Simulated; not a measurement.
# W: the order of phases at one pressure, part 2 of 4

Which of fcc, bcc, hcp, diamond, omega, beta tin has the lowest enthalpy for W at one common pressure? The runs shown use LAPW. Companion runs by PAW are cited.

DFT PBE; a cell built from a prototype (fcc type), not taken from measurement.

## Step 3: Bcc relaxed under pressure, LAPW

Input file input.yaml:

```yaml
crystal:
  lattice:
    - [-1.2845135978, 1.2845135978, 1.2845135978]
    - [1.2845135978, -1.2845135978, 1.2845135978]
    - [1.2845135978, 1.2845135978, -1.2845135978]
  atoms:
    - { symbol: W, position: [0.0, 0.0, 0.0] }
kpoints:
  mp_grid: { grid: [21, 21, 21] }
scf:
  occupations: { method: fermi_dirac, width: 0.1 }
hamiltonian:
  xc: pbe
  pseudopotentials: { kind: all_electron, lapw: { basis_error: 0.0005 } }
output:
  forces: true
  stress: true
  eigenvalues: true
relax:
  f_tol: 0.005
  max_steps: 12
  cell: { p_target: 700.0, stress_tol: 0.35 }
```

Launch:

```sh
$ dft run input.yaml --threads 1 --pin off --max-ram 3584MiB --backend cpu --events-out ev --progress --plain --runs-dir out
```

Log:

```text
The last accepted step is kept in <dir> (removed where the run ends without a failure and the disk answers)
LAPW: plane waves up to 12.270 Å⁻¹, error target 5.0e-4 eV per atom; small_component_spin mean_spin; W in spheres of 1.079 Å, 46 of its electrons in bands, Dirac shells []
Engine: dft
Pseudopotentials: kind: all_electron
Pseudopotential: W, LAPW, valence charge 46, Koelling and Harmon's equation, gaussian nucleus
Functional definition: PBE
  parameter kappa = 0.804
  parameter beta = 0.06672455060314922
  exchange = pbe_x(kappa = kappa, mu = beta*pi^2/3)
  correlation = pbe_c(beta = beta)
Crystal: 1 atoms, lattice volume = 8.478 Å³
Basis set: ecut = 573.5836507702796 eV, 249 PW (Γ), exchange–correlation at level 2
Bands: 28, of which v1, the nominal top of the filled ones, is band 23 counted from 1 (22 counted from 0)
Symmetry: 48 space group operations
Space group: Im-3m (ITA 229), of the structure as read, at distance tolerance 2.0e-5 Å
k-points: 286 of 9261
Non-local potential: W, projectors of the file, none
Initial density: superposition of atomic densities (chi_scale 0.1, normalization cell)
Initial wavefunctions: plane waves of lowest kinetic energy (no species holds an atomic orbital)
Functional: x = pbe(κ = 0.804, μ = 0.2195149727645171), c = pbe(β = 0.06672455060314922)
iter 1 solved again at ethr=7.89e-5 eV; its pass at ethr=1.00e-1 eV (dr2=3.63e-2 eV) is discarded
SCF iter   1: F=—  HF=-439192.619409 eV  |F-HF|=—  |Δ(HF+E_count)|=         —  Δρ=3.70e-2  dr2=3.65e-2  ethr=7.89e-5  ⟨swp⟩=3.0  Hψ=52758  notcnv=0
preconditioner: auto → Kerker (q_TF=auto, 3.617 Å⁻¹)  [metal: Δε(μ)=0.007 eV  Ē_g=37.488 eV  σ=0.100 eV  W_gap=0.02  n_scr=12 (ndim 8)  ℏωp=65.0 eV  f_vac=0.000  D(μ)=0.57/eV (n_scr^D=12)]
SCF iter   2: F=—  HF=-439192.488604 eV  |F-HF|=—  |Δ(HF+E_count)|=   1.31e-1  Δρ=1.87e-2  dr2=9.66e-3  ethr=7.89e-5  ⟨swp⟩=2.0  Hψ=23834  notcnv=0
SCF iter   3: F=—  HF=-439192.469862 eV  |F-HF|=—  |Δ(HF+E_count)|=   1.87e-2  Δρ=1.46e-2  dr2=6.52e-3  ethr=2.10e-5  ⟨swp⟩=2.0  Hψ=23517  notcnv=0
SCF iter   4: F=—  HF=-439192.468546 eV  |F-HF|=—  |Δ(HF+E_count)|=         —  Δρ=6.00e-3  dr2=1.40e-3  ethr=1.42e-5  ⟨swp⟩=2.0  Hψ=23517  notcnv=0
the basis was enlarged: its passes take 563.4 KiB over the memory plan, 1 of 1 planned eigensolver slots
iter 5 solved again at ethr=1.83e-7 eV; its pass at ethr=3.04e-6 eV (dr2=8.43e-5 eV) is discarded
SCF iter   5: F=—  HF=-439192.468682 eV  |F-HF|=—  |Δ(HF+E_count)|=   1.36e-4  Δρ=1.19e-3  dr2=8.43e-5  ethr=1.83e-7  ⟨swp⟩=2.0  Hψ=39884  notcnv=0
SCF iter   6: F=—  HF=-439192.468686 eV  |F-HF|=—  |Δ(HF+E_count)|=   4.86e-6  Δρ=2.62e-4  dr2=3.07e-6  ethr=1.83e-7  ⟨swp⟩=2.0  Hψ=23517  notcnv=0
SCF iter   7: F=-439192.468687 eV  HF=-439192.468687 eV  |F-HF|=5.18e-9  |Δ(HF+E_count)|=   3.67e-8  Δρ=3.03e-5  dr2=3.35e-8  ethr=6.67e-9  ⟨swp⟩=2.0  Hψ=23517  notcnv=0
SCF 1 converged in 7 iterations: F = -439192.468687 eV  dr2 = 3.35e-8
relax step   1: F+E_penalty+E_count = -439192.46868650 eV  Δ(F+E_penalty+E_count) = +0.000e0 eV  max|allowed force component| = 0.000e0 eV/Å  Δτ_max = 0.0000 Å  P = +694.925 GPa  Ω = 8.478 Å³  (7 SCF iters, accepted)
Crystal: 1 atoms, lattice volume = 8.429 Å³
Basis set: ecut = 575.7678179101871 eV, 249 PW (Γ), exchange–correlation at level 2
Initial density: handed on by an earlier stage of this run
Initial wavefunctions: those handed on with the density
iter 1 solved again at ethr=2.50e-10 eV; its pass at ethr=1.00e-1 eV (dr2=1.15e-7 eV) is discarded
SCF iter   1: F=—  HF=-439192.257567 eV  |F-HF|=—  |Δ(HF+E_count)|=         —  Δρ=3.28e-4  dr2=3.85e-6  ethr=2.50e-10  ⟨swp⟩=5.7  Hψ=50623  notcnv=0
eigensolver tolerance schedule calibrated: the retry pair's looser diagonalisation under-reported the residual by θ = 0.97 (0.11/decade); ethr = c·dr2/N_el runs at the constant in force after the calibration composes with the one it found (an armed cap, an earlier calibration), c = 7.9e-2
preconditioner: auto → Kerker (q_TF=auto, 3.620 Å⁻¹)  [metal: Δε(μ)=0.008 eV  Ē_g=38.385 eV  σ=0.100 eV  W_gap=0.02  n_scr=12 (ndim 8)  ℏωp=65.2 eV  f_vac=0.000  D(μ)=0.58/eV (n_scr^D=12)]
SCF iter   2: F=—  HF=-439192.257564 eV  |F-HF|=—  |Δ(HF+E_count)|=   3.38e-6  Δρ=2.41e-4  dr2=2.39e-6  ethr=2.50e-10  ⟨swp⟩=3.0  Hψ=24276  notcnv=0
SCF iter   3: F=—  HF=-439192.257563 eV  |F-HF|=—  |Δ(HF+E_count)|=   1.07e-6  Δρ=1.46e-4  dr2=1.02e-6  ethr=2.50e-10  ⟨swp⟩=2.7  Hψ=23799  notcnv=0
SCF iter   4: F=—  HF=-439192.257562 eV  |F-HF|=—  |Δ(HF+E_count)|=   2.84e-7  Δρ=5.58e-5  dr2=1.90e-7  ethr=2.50e-10  ⟨swp⟩=2.0  Hψ=23518  notcnv=0
iter 5 solved again at ethr=9.91e-12 eV; its pass at ethr=2.50e-10 eV (dr2=5.80e-9 eV) is discarded
SCF iter   5: F=-439192.257562 eV  HF=-439192.257562 eV  |F-HF|=1.22e-9  |Δ(HF+E_count)|=   1.35e-8  Δρ=1.04e-5  dr2=5.79e-9  ethr=9.91e-12  ⟨swp⟩=2.0  Hψ=39886  notcnv=0
SCF 2 converged in 5 iterations: F = -439192.257562 eV  dr2 = 5.79e-9
relax step   2: F+E_penalty+E_count = -439192.25756226 eV  Δ(F+E_penalty+E_count) = +2.111e-1 eV  max|allowed force component| = 0.000e0 eV/Å  Δτ_max = 0.0000 Å  P = +708.856 GPa  Ω = 8.429 Å³  (5 SCF iters, rejected (line search))
Crystal: 1 atoms, lattice volume = 8.460 Å³
Basis set: ecut = 574.3797636523475 eV, 249 PW (Γ), exchange–correlation at level 2
iter 1 solved again at ethr=3.26e-11 eV; its pass at ethr=1.00e-1 eV (dr2=1.50e-8 eV) is discarded
SCF iter   1: F=—  HF=-439192.391988 eV  |F-HF|=—  |Δ(HF+E_count)|=         —  Δρ=2.15e-4  dr2=1.70e-6  ethr=3.26e-11  ⟨swp⟩=6.4  Hψ=51814  notcnv=0
eigensolver tolerance schedule calibrated: the retry pair's looser diagonalisation under-reported the residual by θ = 0.99 (0.10/decade); ethr = c·dr2/N_el runs at the constant in force after the calibration composes with the one it found (an armed cap, an earlier calibration), c = 9.2e-2
preconditioner: auto → Kerker (q_TF=auto, 3.618 Å⁻¹)  [metal: Δε(μ)=0.015 eV  Ē_g=38.338 eV  σ=0.100 eV  W_gap=0.04  n_scr=12 (ndim 8)  ℏωp=65.1 eV  f_vac=0.000  D(μ)=0.58/eV (n_scr^D=12)]
SCF iter   2: F=—  HF=-439192.391987 eV  |F-HF|=—  |Δ(HF+E_count)|=   1.38e-6  Δρ=1.58e-4  dr2=1.05e-6  ethr=3.26e-11  ⟨swp⟩=3.0  Hψ=26294  notcnv=0
SCF iter   3: F=—  HF=-439192.391986 eV  |F-HF|=—  |Δ(HF+E_count)|=   3.72e-7  Δρ=9.67e-5  dr2=4.53e-7  ethr=3.26e-11  ⟨swp⟩=3.0  Hψ=24541  notcnv=0
SCF iter   4: F=-439192.391986 eV  HF=-439192.391986 eV  |F-HF|=2.91e-10  |Δ(HF+E_count)|=   1.15e-7  Δρ=3.58e-5  dr2=7.93e-8  ethr=3.26e-11  ⟨swp⟩=3.0  Hψ=24029  notcnv=0
SCF 3 converged in 4 iterations: F = -439192.391986 eV  dr2 = 7.93e-8
relax step   3: F+E_penalty+E_count = -439192.39198633 eV  Δ(F+E_penalty+E_count) = +7.670e-2 eV  max|allowed force component| = 0.000e0 eV/Å  Δτ_max = 0.0000 Å  P = +699.986 GPa  Ω = 8.460 Å³  (4 SCF iters, accepted)
iter 1 solved again at ethr=6.05e-11 eV; its pass at ethr=1.00e-1 eV (dr2=2.78e-8 eV) is discarded
SCF iter   1: F=—  HF=-439192.391986 eV  |F-HF|=—  |Δ(HF+E_count)|=         —  Δρ=2.63e-5  dr2=2.78e-8  ethr=6.05e-11  ⟨swp⟩=3.0  Hψ=37698  notcnv=0
preconditioner: auto → Kerker (q_TF=auto, 3.618 Å⁻¹)  [metal: Δε(μ)=0.015 eV  Ē_g=38.336 eV  σ=0.100 eV  W_gap=0.04  n_scr=12 (ndim 8)  ℏωp=65.1 eV  f_vac=0.000  D(μ)=0.58/eV (n_scr^D=12)]
SCF iter   2: F=-439192.391986 eV  HF=-439192.391986 eV  |F-HF|=1.11e-9  |Δ(HF+E_count)|=   4.66e-9  Δρ=1.74e-5  dr2=1.36e-8  ethr=6.05e-11  ⟨swp⟩=2.0  Hψ=23517  notcnv=0
SCF 4 converged in 2 iterations: F = -439192.391986 eV  dr2 = 1.36e-8
relax step   4: F+E_penalty+E_count = -439192.39198632 eV  Δ(F+E_penalty+E_count) = +5.821e-9 eV  max|allowed force component| = 0.000e0 eV/Å  Δτ_max = 0.0000 Å  P = +699.986 GPa  Ω = 8.460 Å³  stress off target by 1.41e-2 GPa  SCF on the basis re-selected at this cell (its energy is not comparable with the rows above)  (2 SCF iters)
basis re-selected at this cell: Δ(F+E_penalty+E_count) = +5.821e-9 eV, ΔP = -0.000 GPa vs the last step (what re-selecting the basis moved, after the strain that the cell walked since its last selection, with what the two solves' SCF thresholds leave and, on support functions, any second-order correction that the steps lacked; it is no measure of the basis error at this ecutwfc). This SCF's stress stands 1.41e-2 GPa from its target on what of the cell is left free (relax.cell.stress_tol is 3.50e-1 GPa) and its largest allowed force component is 0.00e0 eV/Å (relax.f_tol is 5.00e-3 eV/Å): within both
SCF converged after 2 iterations
Free energy (F): -439192.391986 eV
Harris-Foulkes:  -439192.391986 eV  (|F-HF|=1.11e-9)
Internal energy: -439192.373905 eV  (E = F + TS)
E sigma→0 (E₀):  -439192.382946 eV
Entropy (-TS):   -0.018081 eV (-18.081 meV/atom)
Fermi energy:    56.598494 eV
--- Per-component energies (eV) ---
  E_band       = -4174.157956
  E_kinetic    = 491986.234890
  E_xc         = -8851.168742
  E_electrostatic = -922327.440053  (all electrons and nuclei)
  E_smearing   = -0.018081  (= −TS)
  E_closure    = 0.000000  (closes the sum)
  E_atoms      = -439190.788623  (free atoms, spherical and without spin; not in F)
  Σ components = -439192.391986   (vs F -439192.391986, Δ=0.00e0)
  Basis errors (estimates in eV, not in F): energy 1.3e-4 per atom: plane waves 1.1e-4 (6.2e-5 summed), levels above the bands 2.1e-68, relativity 3.1e-8, radial functions 1.8e-5, core shells 3.2e-11; eigenvalues (radial functions only) 2.1e-6; not estimated: angular momenta, meshes, grids; target (lapw.basis_error) 5.0e-4; muffin-tin radii W 1.078 Å
--- Forces (eV/Å), atoms counted from 1 ---
  atom   1  W     -0.00000000     0.00000000     0.00000000
  max |Σ_I F_I| component: 1.58e-30 eV/Å
--- Stress (GPa, compression-positive) ---
      699.985868      -0.000000      -0.000000
       -0.000000     699.985868      -0.000000
       -0.000000      -0.000000     699.985868
  P = ⅓ Tr σ = 699.9859 GPa (6999.859 kbar)
--- Band table (eV; the first three rows and the last of 286) ---
  k-point 0: bands = ["-507.0241", "-361.0424", "-361.0424", "-361.0424", "-176.1200", "-176.1200", "-176.0958", "-176.0958", "-176.0958", "-19.4583", "20.2574", "20.2574", "20.2574", "28.3331", "28.3331", "28.3331", "28.7075", "28.7075", "28.7075", "28.8764", "44.6443", "52.8340", "52.8340", "52.8340", "59.3743", "59.3743", "71.6078", "71.6078"]
  k-point 1: bands = ["-507.0241", "-361.0424", "-361.0424", "-361.0424", "-176.1200", "-176.1200", "-176.0958", "-176.0958", "-176.0958", "-19.4263", "20.0388", "20.1981", "20.2525", "28.3358", "28.3388", "28.3390", "28.6998", "28.7039", "28.7057", "28.8684", "44.9175", "52.6689", "52.8169", "53.0878", "59.0286", "59.3572", "71.8506", "71.9610"]
  k-point 2: bands = ["-507.0241", "-361.0424", "-361.0424", "-361.0424", "-176.1200", "-176.1200", "-176.0958", "-176.0958", "-176.0957", "-19.3325", "19.4246", "20.0275", "20.2381", "28.3435", "28.3560", "28.3563", "28.6787", "28.6920", "28.7006", "28.8483", "45.6517", "52.2131", "52.7499", "53.8372", "58.3307", "59.3262", "72.5374", "72.9814"]
  k-point 285: bands = ["-507.0241", "-361.0424", "-361.0424", "-361.0424", "-176.1205", "-176.1205", "-176.0945", "-176.0945", "-176.0945", "-16.8269", "15.2188", "15.2588", "15.2588", "28.2902", "28.5563", "28.5613", "28.5613", "28.7449", "28.7473", "28.7473", "42.8147", "42.9077", "66.5761", "66.5761", "67.0152", "72.1405", "73.0825", "73.0825"]
--- Relaxed structure (3 steps of the walk, 2 accepted, 1 SCFs on fresh bases) ---
  F+E_penalty+E_count = -439192.39198632 eV   max|allowed force component| = 0.000e0 eV/Å   (the final SCF, on the basis selected at the relaxed cell)
  cell:  # Å, volume = 8.4600 Å³
    - [-1.283623096010051, 1.283623096010051, 1.283623096010051]
    - [1.283623096010051, -1.283623096010051, 1.283623096010051]
    - [1.283623096010051, 1.283623096010051, -1.283623096010051]
  atoms:
    - { symbol: W, position: [0.0, 0.0, 0.0] }
```

Wall time 89 s (1 thread of Intel Xeon Platinum 8488C (Sapphire Rapids), shared host); peak memory 0.73 GiB.

Relaxation path:

```csv
step,energy from step 1 (eV/cell),largest force component (eV/Å),pressure (GPa),volume (Å³)
1,0.0000,0.0000,694.93,8.48
2x,0.2111,0.0000,708.86,8.43
3,0.0767,0.0000,699.99,8.46
4,0.0767,0.0000,699.99,8.46
```

Step 1 is the start. Step 4 repeats the geometry before on a plane-wave basis chosen anew for that cell, so the energy can jump there without any move; the table keeps such jumps. 1 step was tried and not accepted (marked x).

| input's cell | before | after | change |
| --- | --- | --- | --- |
| a (Å) | 2.225 | 2.223 | -0.1 % |
| b (Å) | 2.225 | 2.223 | -0.1 % |
| c (Å) | 2.225 | 2.223 | -0.1 % |
| volume (Å³/atom) | 8.48 | 8.46 | -0.2 % |

This run gives: pressure 699.99 GPa; no gap.

[end of part 2 of 4]
